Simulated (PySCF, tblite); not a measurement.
# C2H8Ge: deprotonation

Wanted: deprotonation for C2H8Ge (`C[CH2][GeH3]`).

Computed with tblite 0.8.0 and PySCF 2.14.0 and routines of our own; the level stands in each step. Atoms count from 0.

### Step 1. The starting structure

11 atoms, charge 0, multiplicity 1; geometry from: start built from the parent or by distance geometry.

### Step 2. Geometry optimisation with GFN2-xTB

Job settings and geometry (Å):

```
{"job": {"kind": "relax", "xc": "GFN2-xTB", "basis": "xTB"}, "charge": 0, "multiplicity": 1}
C     -1.273800     0.607400    -0.151800
C     -0.405900    -0.571700     0.027200
Ge     1.512500    -0.161900     0.084300
H     -1.986700     0.735300     0.693000
H     -0.706400     1.559200    -0.223100
H     -1.881900     0.456100    -1.101100
H     -0.610300    -1.117200     0.994900
H     -0.533100    -1.300600    -0.750500
H      1.968000     0.681400    -1.121100
H      1.718700     0.661000     1.377300
H      2.209800    -1.543700     0.119100
```

Command:

```console
> OMP_NUM_THREADS=1 python redox_run.py task.json out
```

One launch serves the whole session: the jobs run in the order shown.

The log of the run:

```text
step      E/eV     max force
  0    -279.01516    2.368
  1    -279.14593    0.624
  2    -279.17356    0.524
  3    -279.20880    0.498
  4    -279.22100    0.322
  5    -279.23210    0.318
  6    -279.24070    0.454
  7    -279.25182    0.432
  8    -279.25868    0.280
  9    -279.26255    0.202
 10    -279.26438    0.128
 11    -279.26588    0.132
 12    -279.26700    0.079
 13    -279.26754    0.062
 14    -279.26782    0.057
 15    -279.26808    0.049
 16    -279.26841    0.058
 17    -279.26873    0.059
 18    -279.26894    0.038
 19    -279.26908    0.039
 20    -279.26921    0.035
 21    -279.26937    0.044
 22    -279.26952    0.034
 23    -279.26963    0.034
 24    -279.26972    0.028
 25    -279.26982    0.031
 26    -279.26992    0.032
 27    -279.27002    0.028
 28    -279.27010    0.019
 29    -279.27015    0.024
 30    -279.27019    0.026
 31    -279.27025    0.023
 32    -279.27031    0.023
 33    -279.27037    0.019
 34    -279.27040    0.013
 35    -279.27043    0.016
 36    -279.27048    0.023
 37    -279.27055    0.036
 38    -279.27064    0.036
 39    -279.27072    0.030
 40    -279.27078    0.028
 41    -279.27086    0.031
 42    -279.27098    0.049
 43    -279.27112    0.051
 44    -279.27125    0.030
 45    -279.27134    0.029
 46    -279.27143    0.031
 47    -279.27153    0.042
 48    -279.27166    0.041
 49    -279.27176    0.028
 50    -279.27185    0.031
 51    -279.27198    0.038
 52    -279.27223    0.074
 53    -279.27270    0.109
 54    -279.27350    0.129
 55    -279.27480    0.116
 56    -279.27719    0.162
 57    -279.28211    0.222
 58    -279.29066    0.322
 59    -279.23585    1.248
 60    -279.24981    1.211
 61    -279.30174    0.354
 62    -279.30425    0.403
 63    -279.31968    0.269
 64    -279.32492    0.214
 65    -279.33062    0.163
 66    -279.33802    0.241
 67    -279.34052    0.148
 68    -279.34310    0.085
 69    -279.34526    0.084
 70    -279.34597    0.077
 71    -279.34690    0.055
 72    -279.34743    0.059
 73    -279.34782    0.051
 74    -279.34811    0.046
 75    -279.34843    0.044
 76    -279.34879    0.045
 77    -279.34912    0.041
 78    -279.34938    0.040
 79    -279.34962    0.043
 80    -279.34994    0.056
 81    -279.35056    0.090
 82    -279.35174    0.109
 83    -279.35392    0.151
 84    -279.35676    0.188
 85    -279.35852    0.186
 86    -279.36042    0.159
 87    -279.36179    0.137
 88    -279.36440    0.136
 89    -279.36800    0.154
 90    -279.37184    0.155
 91    -279.37519    0.119
 92    -279.37739    0.117
 93    -279.37978    0.143
 94    -279.38147    0.113
 95    -279.38319    0.094
 96    -279.38443    0.052
 97    -279.38485    0.039
 98    -279.38489    0.038
 99    -279.38504    0.017
100    -279.38507    0.012
101    -279.38510    0.012
102    -279.38512    0.009
```

Along the way: (not every step is listed)

```
step  energy from step 0 (eV)  largest force (eV/Å)
   0                   0.0000                2.3682
   1                  -0.1308                0.6243
   2                  -0.1584                0.5243
   3                  -0.1936                0.4982
   4                  -0.2058                0.3221
   5                  -0.2169                0.3181
   6                  -0.2255                0.4541
   7                  -0.2367                0.4324
   8                  -0.2435                0.2799
  16                  -0.2533                0.0581
  24                  -0.2546                0.0279
  32                  -0.2552                0.0232
  40                  -0.2556                0.0277
  48                  -0.2565                0.0411
  56                  -0.2620                0.1617
  64                  -0.3098                0.2143
  72                  -0.3323                0.0591
  80                  -0.3348                0.0564
  88                  -0.3492                0.1365
  96                  -0.3693                0.0520
  97                  -0.3697                0.0392
  98                  -0.3697                0.0377
  99                  -0.3699                0.0166
 100                  -0.3699                0.0117
 101                  -0.3699                0.0122
 102                  -0.3700                0.0088
```

Distances of close pairs at the start and the end, largest changes first:

```
   bond  before (Å)  after (Å)  change (Å)
Ge2–H10       1.548      1.496      -0.052
 Ge2–H9       1.546      1.496      -0.051
  C0–H5       1.137      1.089      -0.048
  C0–C1       1.475      1.523      +0.048
 Ge2–H8       1.540      1.496      -0.044
  C1–H6       1.130      1.092      -0.038
  C0–H3       1.113      1.089      -0.024
  C0–H4       1.110      1.089      -0.021
```

The final coordinates are the input of the step that follows.

### Step 3. Vibrational analysis with GFN2-xTB

Job settings and geometry (Å):

```
{"job": {"kind": "ir", "xc": "GFN2-xTB", "basis": "xTB"}, "charge": 0, "multiplicity": 1}
C     -1.293334     0.624986    -0.166010
C     -0.411996    -0.616517    -0.124683
Ge     1.482514    -0.186818     0.224689
H     -1.248080     1.158223     0.782396
H     -0.962394     1.304205    -0.950161
H     -2.331411     0.358970    -0.359910
H     -0.771145    -1.297837     0.649364
H     -0.484502    -1.153214    -1.072696
H      2.046584     0.706718    -0.834100
H      1.651154     0.523480     1.530005
H      2.333459    -1.416856     0.269179
```

The log of the run:

```text
mode    cm-1     km/mol
  1     119.2      0.05
  2     213.8      0.24
  3     215.7      0.31
  4     457.5     39.62
  5     487.7     61.75
  6     585.2     54.74
  7     736.3    105.21
  8     783.1    415.23
  9     860.5    104.25
 10     866.5    125.91
 11     973.1     11.54
 12    1009.9      5.65
 13    1069.0      6.50
 14    1231.6      5.59
 15    1262.4      2.28
 16    1415.8      0.88
 17    1464.3      0.46
 18    1500.8      1.89
 19    1504.3      3.33
 20    1980.1    154.26
 21    2068.6    502.72
 22    2070.7    487.78
 23    2948.1     44.29
 24    2963.6     31.37
 25    3010.4     55.29
 26    3010.7     49.16
 27    3019.8     22.91
ZPE 226.266  H(298)-E 243.786  G(298)-E 150.668 kJ/mol  S 312.32 J/(mol K)
```

The strongest bands and the atoms that carry them (share of the mass-weighted mode):

```
cm⁻¹  km/mol                                 atoms
 488    61.8  H10 39 %, H9 14 %, H8 14 %, Ge2 11 %
 736   105.2             H7 26 %, H6 26 %, C1 17 %
 783   415.2            H10 33 %, H9 32 %, H8 31 %
 860   104.2            H10 51 %, H9 26 %, H8 19 %
 866   125.9            H8 46 %, H9 39 %, H10 12 %
1980   154.3            H10 37 %, H8 32 %, H9 31 %
2069   502.7                     H10 54 %, H8 42 %
2071   487.8                      H9 66 %, H8 25 %
```

### Step 4. Relaxing the molecule at PBE0-D3(BJ)/ma-def2-SVP

The job, as its differences from that of step 3:

```diff
@@ -1,2 +1,2 @@
-{"job": {"kind": "ir", "xc": "GFN2-xTB", "basis": "xTB"}, "charge": 0, "multiplicity": 1}
+{"job": {"xc": "PBE0", "basis": "ma-def2-SVP", "d3": "d3bj", "grid": 1, "kind": "geom"}, "charge": 0, "multiplicity": 1}
 C     -1.293334     0.624986    -0.166010
```

The log of the run:

```text
step   0  E = -2157.33995264  max force = 0.015815
step   1  E = -2157.34296469  max force = 0.003893
step   2  E = -2157.34316072  max force = 0.000502
step   3  E = -2157.34316399  max force = 0.000068
optimisation converged
```

Run time: 13 s. Hardware: 1 thread of Arm Neoverse V2, shared host.

Relaxation path:

```
step  energy from step 0 (eV)  largest force component (eV/Å)
   0                   0.0000                          0.8132
   1                  -0.0820                          0.2002
   2                  -0.0873                          0.0258
   3                  -0.0874                          0.0035
```

Distances of close pairs at the start and the end, largest changes first:

```
   bond  before (Å)  after (Å)  change (Å)
 Ge2–H9       1.496      1.543      +0.047
 Ge2–H8       1.496      1.543      +0.047
Ge2–H10       1.496      1.541      +0.045
  C0–H5       1.089      1.102      +0.013
  C0–H4       1.089      1.102      +0.013
  C0–H3       1.089      1.102      +0.013
 C1–Ge2       1.974      1.961      -0.012
  C1–H7       1.092      1.103      +0.011
```

The end geometry stands in the next job.

```
                         at the end point                 value
  point group (found at 0.08 Å tolerance)                    Cs
rotational constants (GHz, main isotopes)  22.443, 3.529, 3.301
                        dipole moment (D)                  0.81
```

### Step 5. Harmonic vibrations (C₂H₈Ge): PBE0-D3(BJ)/ma-def2-SVP

Job settings and geometry (Å):

```
{"job": {"xc": "PBE0", "basis": "ma-def2-SVP", "d3": "d3bj", "grid": 2, "kind": "hessian"}, "charge": 0, "multiplicity": 1}
C     -1.292782     0.631413    -0.163969
C     -0.401270    -0.603613    -0.121494
Ge     1.487158    -0.200656     0.222899
H     -1.267291     1.185148     0.788133
H     -0.982006     1.331207    -0.956155
H     -2.344504     0.365475    -0.358347
H     -0.738299    -1.303447     0.660903
H     -0.453496    -1.157432    -1.073379
H      2.042650     0.718129    -0.884800
H      1.634583     0.527599     1.574803
H      2.324602    -1.494129     0.262133
```

The log of the run:

```text
coarse grid: 37552 points
cycle   1  E = -2157.3122286832  dE = -7.004e-01  |g| = 4.271e-01  |ddm| = 2.996e+00
cycle   2  E = -2157.2983849337  dE =  1.384e-02  |g| = 4.965e-01  |ddm| = 7.568e-01
cycle   3  E = -2157.3428848307  dE = -4.450e-02  |g| = 3.153e-02  |ddm| = 4.342e-01
cycle   4  E = -2157.3431147867  dE = -2.300e-04  |g| = 1.491e-02  |ddm| = 4.355e-02
cycle   5  E = -2157.3431628439  dE = -4.806e-05  |g| = 2.089e-03  |ddm| = 1.400e-02
cycle   6  E = -2157.3431639709  dE = -1.127e-06  |g| = 2.796e-04  |ddm| = 3.281e-03
final grid: 78432 points
cycle   7  E = -2157.3431585493  dE = -2.633e-08  |g| = 2.956e-04  |ddm| = 3.519e-03
cycle   8  E = -2157.3431585450  dE =  4.319e-09  |g| = 3.358e-04  |ddm| = 6.408e-04
cycle   9  E = -2157.3431585731  dE = -2.815e-08  |g| = 1.761e-05  |ddm| = 3.191e-04
cycle  10  E = -2157.3431585732  dE = -6.457e-11  |g| = 2.165e-06  |ddm| = 2.566e-05
converged SCF energy = -2157.3431585732

mode    cm-1
  1     116.3
  2     219.1
  3     224.3
  4     487.6
  5     522.1
  6     619.9
  7     738.0
  8     835.3
  9     887.0
 10     889.8
 11     983.6
 12     984.1
 13    1069.1
 14    1246.1
 15    1249.0
 16    1394.6
 17    1438.2
 18    1473.1
 19    1476.7
 20    2143.9
 21    2144.1
 22    2149.7
 23    3046.0
 24    3069.0
 25    3122.6
 26    3133.7
 27    3144.8
ZPE 232.121  H(298)-E 249.362  G(298)-E 156.685 kJ/mol  S 310.84 J/(mol K)
```

Wall time 2.4 min (1 thread of Arm Neoverse V2, shared host); peak memory 1.6 GiB.

Zero-point energy 232.12 kJ/mol (xTB gave 226.27).

### Step 6. Single point (C₂H₈Ge): wB97X-D3(BJ)/ma-def2-TZVP

Geometry: PBE0-D3(BJ)/ma-def2-SVP.

The job, as its differences from that of step 5:

```diff
@@ -1,2 +1,2 @@
-{"job": {"xc": "PBE0", "basis": "ma-def2-SVP", "d3": "d3bj", "grid": 2, "kind": "hessian"}, "charge": 0, "multiplicity": 1}
+{"job": {"kind": "sp", "xc": "wB97X", "basis": "ma-def2-TZVP", "d3": "d3bj", "grid": 2}, "charge": 0, "multiplicity": 1}
 C     -1.292782     0.631413    -0.163969
```

The log of the run:

```text
coarse grid: 37552 points
cycle   1  E = -2158.0311803612  dE = -6.403e-01  |g| = 5.999e-01  |ddm| = 2.164e+00
cycle   2  E = -2158.0385447272  dE = -7.364e-03  |g| = 6.019e-01  |ddm| = 5.438e-01
cycle   3  E = -2158.0632215639  dE = -2.468e-02  |g| = 1.807e-02  |ddm| = 2.607e-01
cycle   4  E = -2158.0633707907  dE = -1.492e-04  |g| = 7.080e-03  |ddm| = 3.951e-02
cycle   5  E = -2158.0633834778  dE = -1.269e-05  |g| = 1.739e-03  |ddm| = 7.156e-03
cycle   6  E = -2158.0633844261  dE = -9.482e-07  |g| = 4.486e-04  |ddm| = 2.640e-03
final grid: 78432 points
cycle   7  E = -2158.0633806417  dE = -4.474e-08  |g| = 4.517e-04  |ddm| = 1.399e-03
cycle   8  E = -2158.0633806478  dE = -6.070e-09  |g| = 4.608e-04  |ddm| = 4.806e-04
cycle   9  E = -2158.0633806654  dE = -1.765e-08  |g| = 2.199e-05  |ddm| = 2.017e-04
cycle  10  E = -2158.0633806656  dE = -2.219e-10  |g| = 1.136e-05  |ddm| = 5.261e-05
converged SCF energy = -2158.0633806656
```

It took 5.7 s on 1 thread of Arm Neoverse V2, shared host.

### Step 7. Optimising the geometry with GFN2-xTB

This step treats C₂H₇Ge−, `C[CH2][GeH2-]`.

Job settings and geometry (Å):

```
{"job": {"kind": "relax", "xc": "GFN2-xTB", "basis": "xTB"}, "charge": -1, "multiplicity": 1}
C     -1.276500     0.625300    -0.169300
C     -0.412000    -0.595000    -0.144500
Ge     1.504600    -0.208300     0.226100
H     -1.269800     1.199800     0.767500
H     -0.985200     1.327400    -0.944800
H     -2.355500     0.363800    -0.367100
H     -0.737900    -1.297600     0.649900
H     -0.442000    -1.148400    -1.068400
H      1.643600     0.520800     1.573600
H      2.315200    -1.496800     0.267400
```

The log of the run:

```text
step      E/eV     max force
  0    -269.29004    5.549
  1    -269.83686    4.175
  2    -270.47242    1.018
  3    -270.52860    0.466
  4    -270.53781    0.326
  5    -270.54439    0.359
  6    -270.55409    0.312
  7    -270.56232    0.277
  8    -270.57010    0.334
  9    -270.57817    0.363
 10    -270.58607    0.260
 11    -270.59116    0.182
 12    -270.59422    0.140
 13    -270.59632    0.136
 14    -270.59812    0.133
 15    -270.59925    0.086
 16    -270.59986    0.059
 17    -270.60032    0.046
 18    -270.60074    0.059
 19    -270.60109    0.048
 20    -270.60137    0.047
 21    -270.60163    0.045
 22    -270.60189    0.044
 23    -270.60208    0.036
 24    -270.60219    0.026
 25    -270.60227    0.029
 26    -270.60238    0.036
 27    -270.60255    0.044
 28    -270.60277    0.049
 29    -270.60296    0.038
 30    -270.60312    0.040
 31    -270.60330    0.051
 32    -270.60350    0.051
 33    -270.60369    0.041
 34    -270.60383    0.030
 35    -270.60393    0.029
 36    -270.60405    0.038
 37    -270.60424    0.043
 38    -270.60446    0.047
 39    -270.60460    0.029
 40    -270.60467    0.017
 41    -270.60470    0.017
 42    -270.60471    0.014
 43    -270.60473    0.007
```

Relaxation path: (not every step is listed)

```
step  energy from step 0 (eV)  largest force (eV/Å)
   0                   0.0000                5.5490
   1                  -0.5468                4.1748
   2                  -1.1824                1.0179
   3                  -1.2386                0.4662
   4                  -1.2478                0.3262
   5                  -1.2544                0.3587
   6                  -1.2640                0.3124
   7                  -1.2723                0.2775
   8                  -1.2801                0.3341
  11                  -1.3011                0.1822
  14                  -1.3081                0.1327
  17                  -1.3103                0.0457
  20                  -1.3113                0.0470
  23                  -1.3120                0.0360
  26                  -1.3123                0.0365
  29                  -1.3129                0.0385
  32                  -1.3135                0.0507
  35                  -1.3139                0.0291
  38                  -1.3144                0.0472
  39                  -1.3146                0.0287
  40                  -1.3146                0.0170
  41                  -1.3147                0.0175
  42                  -1.3147                0.0141
  43                  -1.3147                0.0073
```

Close pairs (by a distance rule), those that changed most:

```
  bond  before (Å)  after (Å)  change (Å)
Ge2–H9       1.523      1.702      +0.179
Ge2–H8       1.538      1.703      +0.165
C1–Ge2       1.990      2.072      +0.082
 C0–H5       1.128      1.101      -0.027
 C1–H7       1.077      1.100      +0.023
 C0–C1       1.496      1.517      +0.021
 C1–H6       1.109      1.093      -0.017
 C0–H3       1.099      1.091      -0.008
```

The end geometry stands in the next job.

(Part 1 of 3 ends here.)
